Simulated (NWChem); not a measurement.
# Correlation energy of cyclopentadiene (C5H6)

```
C
H 1 1.1074
H 1 1.1074 2 105.55
C 1 1.5048 2 112.02 3 -122.16
C 4 1.3529 1 109.05 2 -120.80
H 4 1.0910 5 126.77 1 180.00
H 5 1.0919 4 126.18 6 0.00
C 5 1.4700 7 124.58 4 180.00
C 8 1.3529 5 109.25 7 180.00
H 9 1.0910 8 126.77 5 180.00
H 8 1.0919 9 126.18 10 0.00
```
Charge 0, spin multiplicity 1.

The numbers come from NWChem runs, not from measurements. The geometry was optimised at B3LYP/def2-SVP, a minimum by its harmonic frequencies. It is one conformer; others weren't searched.

Basis set: 3-21G. Each correlation energy counts from its own Hartree-Fock reference.

```tsv
method	correlation energy (mHa)	difference from CCSD(T)
MP2	-441.6	+61.2
SCS-MP2	-440.3	+62.6
CCSD(T)	-502.9	0.0
CCSD	-485.7	+17.1
CR-CCSD(T)	-498.0	+4.9
CR-CCSD[T]	-498.5	+4.3
CCSD+T(CCSD)	-503.5	-0.7
```

The values span 63.3 mHa, from CCSD+T(CCSD) (lowest) to SCS-MP2 (highest). 

The correlated methods keep 5 core orbitals frozen. Coupled-cluster values serve here as a point of comparison, not as the truth.
